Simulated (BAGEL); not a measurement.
# HF/cc-pVDZ (density fitting with qzvpp-jkfit) run of CH4AlClF− (SMILES [F][AlH2-][CH2]Cl)

Aim: the vertical singlet–triplet gap of CH4AlClF− at HF/cc-pVDZ (density fitting with qzvpp-jkfit), from 2 runs. 

The results are computed with BAGEL 1.2.2.

1 further run of the same task is left out (it didn't finish).

## (1) Starting point

CH4AlClF−: 8 atoms, total charge -1, spin state singlet. SMILES: `[F][AlH2-][CH2]Cl`. The shape comes from GFN2-xTB, which is rough for such elements, and wasn't checked as a minimum. This is one conformer, not always the lowest.

Bond lengths: F1–Al2 1.692 Å, Al2–C3 2.071 Å, C3–Cl4 1.796 Å, Al2–H5 1.588 Å, Al2–H6 1.588 Å, C3–H7 1.098 Å, C3–H8 1.097 Å. Some angles: F1–Al2–C3 109.0°, Al2–C3–Cl4 89.7°, F1–Al2–H5 109.7°, F1–Al2–H6 109.9°, C3–Al2–H5 107.1°, C3–Al2–H6 106.7°, Al2–C3–H7 123.0°, Al2–C3–H8 123.5°, Cl4–C3–H7 104.3°, Cl4–C3–H8 104.4°.

## (2) A single-point energy at HF/cc-pVDZ (density fitting with qzvpp-jkfit)

hf.json reads:

```json
{ "bagel" : [

{
  "title" : "molecule",
  "basis" : "cc-pvdz.json",
  "df_basis" : "qzvpp-jkfit",
  "angstrom" : true,
  "geometry" : [
    { "atom" : "F", "xyz" : [   -1.976710,    1.180010,    0.359690 ] },
    { "atom" : "Al", "xyz" : [   -0.374850,    0.929730,   -0.124560 ] },
    { "atom" : "C", "xyz" : [    0.138480,   -1.043290,    0.241570 ] },
    { "atom" : "Cl", "xyz" : [    1.769130,   -0.735300,   -0.444090 ] },
    { "atom" : "H", "xyz" : [   -0.247280,    1.162630,   -1.690420 ] },
    { "atom" : "H", "xyz" : [    0.601360,    1.826090,    0.751000 ] },
    { "atom" : "H", "xyz" : [    0.337060,   -1.431750,    1.249570 ] },
    { "atom" : "H", "xyz" : [   -0.247190,   -1.888130,   -0.342760 ] }
  ]
},
{
  "title" : "hf",
  "charge" : -1
},
{
  "title" : "print",
  "file" : "orbitals.molden",
  "orbitals" : true
}

]}
```

The basis set cc-pVDZ is read from a file made from the Basis Set Exchange's data (not shown).

Command:

```sh
$ BAGEL_NUM_THREADS=1 BAGEL hf.json > hf.out
```

Log:

```text
* using 1 threads per process

  ===============================================================
  ===============================================================

  *** Geometry ***

  { "atom" : "F", "xyz" : [     -3.735441,      2.229896,      0.679716 ] },
  { "atom" : "Al", "xyz" : [     -0.708364,      1.756935,     -0.235384 ] },
  { "atom" : "C", "xyz" : [      0.261689,     -1.971532,      0.456501 ] },
  { "atom" : "Cl", "xyz" : [      3.343171,     -1.389516,     -0.839208 ] },
  { "atom" : "H", "xyz" : [     -0.467291,      2.197052,     -3.194431 ] },
  { "atom" : "H", "xyz" : [      1.136406,      3.450810,      1.419184 ] },
  { "atom" : "H", "xyz" : [      0.636951,     -2.705615,      2.361345 ] },
  { "atom" : "H", "xyz" : [     -0.467121,     -3.568049,     -0.647723 ] },

  Number of auxiliary basis functions:      480

  Since a DF basis is specified, we compute 2- and 3-index integrals:
    o Being stored without compression. Storage requirement is 0.027 GB

  Number of basis functions:       84
  Number of electrons      :       49

    * METHOD: MOLECULE                             0.19

  *** RHF ***

  === Nuclear Repulsion ===
   199.9627353612

      * DIIS with orbital gradients will be used.

  === RHF iteration (cc-pvdz.json) ===
      0       -840.96079083          0.01369516           0.06
      1       -841.09218580          0.00802597           0.06
      2       -841.14831910          0.00123789           0.06
      3       -841.14972510          0.00032890           0.06
      4       -841.14980440          0.00007742           0.06
      5       -841.14981044          0.00002553           0.06
      6       -841.14981127          0.00000870           0.06
      7       -841.14981142          0.00000253           0.06
      8       -841.14981143          0.00000087           0.06
      9       -841.14981144          0.00000042           0.06
     10       -841.14981144          0.00000015           0.06
     11       -841.14981144          0.00000004           0.06
     12       -841.14981144          0.00000002           0.06
     13       -841.14981144          0.00000001           0.06
    * SCF iteration converged.

    * Permanent dipole moment:
           (   -0.553360,     1.423607,    -0.196643) a.u.

    * METHOD: HF                                   0.93

    * METHOD: PRINT                                0.01

  ===============================================================
```

Wall time 1.3 s (1 thread of Arm Neoverse V2, shared host); peak memory 0.12 GiB.

## (3) The triplet at the same level

input.json reads:

```json
{ "bagel": [

{
  "title": "molecule",
  "basis": "cc-pvdz.json",
  "df_basis": "qzvpp-jkfit",
  "angstrom": "true",
  "geometry": [
    { "atom": "F", "xyz": [      -1.976710,       1.180010,       0.359690 ] },
    { "atom": "Al", "xyz": [      -0.374850,       0.929730,      -0.124560 ] },
    { "atom": "C", "xyz": [       0.138480,      -1.043290,       0.241570 ] },
    { "atom": "Cl", "xyz": [       1.769130,      -0.735300,      -0.444090 ] },
    { "atom": "H", "xyz": [      -0.247280,       1.162630,      -1.690420 ] },
    { "atom": "H", "xyz": [       0.601360,       1.826090,       0.751000 ] },
    { "atom": "H", "xyz": [       0.337060,      -1.431750,       1.249570 ] },
    { "atom": "H", "xyz": [      -0.247190,      -1.888130,      -0.342760 ] }
  ]
},

{ "title": "uhf", "charge": -1, "nopen": 2 },

{ "title": "print", "file": "orbitals.molden", "orbitals": "true" }

]}
```

The basis set cc-pVDZ is read from a file made from the Basis Set Exchange's data (not shown).

Command:

```sh
$ BAGEL_NUM_THREADS=1 BAGEL input.json > input.out
```

Log:

```text
* using 1 threads per process

  ===============================================================
  ===============================================================

  *** Geometry ***

  { "atom" : "F", "xyz" : [     -3.735441,      2.229896,      0.679716 ] },
  { "atom" : "Al", "xyz" : [     -0.708364,      1.756935,     -0.235384 ] },
  { "atom" : "C", "xyz" : [      0.261689,     -1.971532,      0.456501 ] },
  { "atom" : "Cl", "xyz" : [      3.343171,     -1.389516,     -0.839208 ] },
  { "atom" : "H", "xyz" : [     -0.467291,      2.197052,     -3.194431 ] },
  { "atom" : "H", "xyz" : [      1.136406,      3.450810,      1.419184 ] },
  { "atom" : "H", "xyz" : [      0.636951,     -2.705615,      2.361345 ] },
  { "atom" : "H", "xyz" : [     -0.467121,     -3.568049,     -0.647723 ] },

  Number of auxiliary basis functions:      480

  Since a DF basis is specified, we compute 2- and 3-index integrals:
    o Being stored without compression. Storage requirement is 0.027 GB

  Number of basis functions:       84
  Number of electrons      :       49

    * METHOD: MOLECULE                             0.19

  *** Open-shell HF ***

  === Nuclear Repulsion ===
   199.9627353612

      * DIIS with orbital gradients will be used.

  === UHF iteration (cc-pvdz.json) ===
      0       -840.69803851          0.02811196           0.12
      1       -840.85627107          0.01772095           0.11
      2       -840.90798528          0.01033707           0.12
      3       -840.93465784          0.00173457           0.11
      4       -840.93756541          0.00077524           0.11
      5       -840.93851609          0.00050031           0.11
      6       -840.93896821          0.00025069           0.11
      7       -840.93919213          0.00014524           0.11
      8       -840.93926334          0.00007580           0.11
      9       -840.93929124          0.00002949           0.11
     10       -840.93929440          0.00001643           0.11
     11       -840.93929552          0.00000893           0.11
     12       -840.93929582          0.00000455           0.11
     13       -840.93929588          0.00000179           0.11
     14       -840.93929589          0.00000105           0.11
     15       -840.93929590          0.00000054           0.11
     16       -840.93929590          0.00000024           0.11
     17       -840.93929590          0.00000012           0.11
     18       -840.93929590          0.00000006           0.11
     19       -840.93929590          0.00000004           0.11
     20       -840.93929590          0.00000002           0.11
     21       -840.93929590          0.00000001           0.12
     22       -840.93929590          0.00000001           0.11
    * SCF iteration converged.

    * S^2 (UHF) is 2.0212

    * Permanent dipole moment:
           (   -0.086070,     0.990502,    -0.247173) a.u.

    * METHOD: UHF                                  2.73

    * METHOD: PRINT                                0.01

  ===============================================================
```

Run time: 3.3 s. Hardware: 1 thread of Arm Neoverse V2, shared host; peak memory 0.12 GiB.

## (4) What came out

At HF/cc-pVDZ (density fitting with qzvpp-jkfit):

| quantity | value |
| --- | --- |
| singlet: total energy | -841.14981 Eh |
| singlet: HOMO energy | -5.48 eV |
| singlet: LUMO energy | 8.51 eV |
| singlet: HOMO–LUMO gap (to an unbound level, set by the basis) | 13.99 eV |
| triplet: total energy | -840.93930 Eh |
| triplet: ⟨S²⟩ | 2.021 |
| vertical energy of the triplet above the singlet | 5.728 eV |

What this shows: At this shape the triplet lies 5.73 eV (132 kcal/mol) above the singlet. For an anion a state so high probably lies above electron detachment.
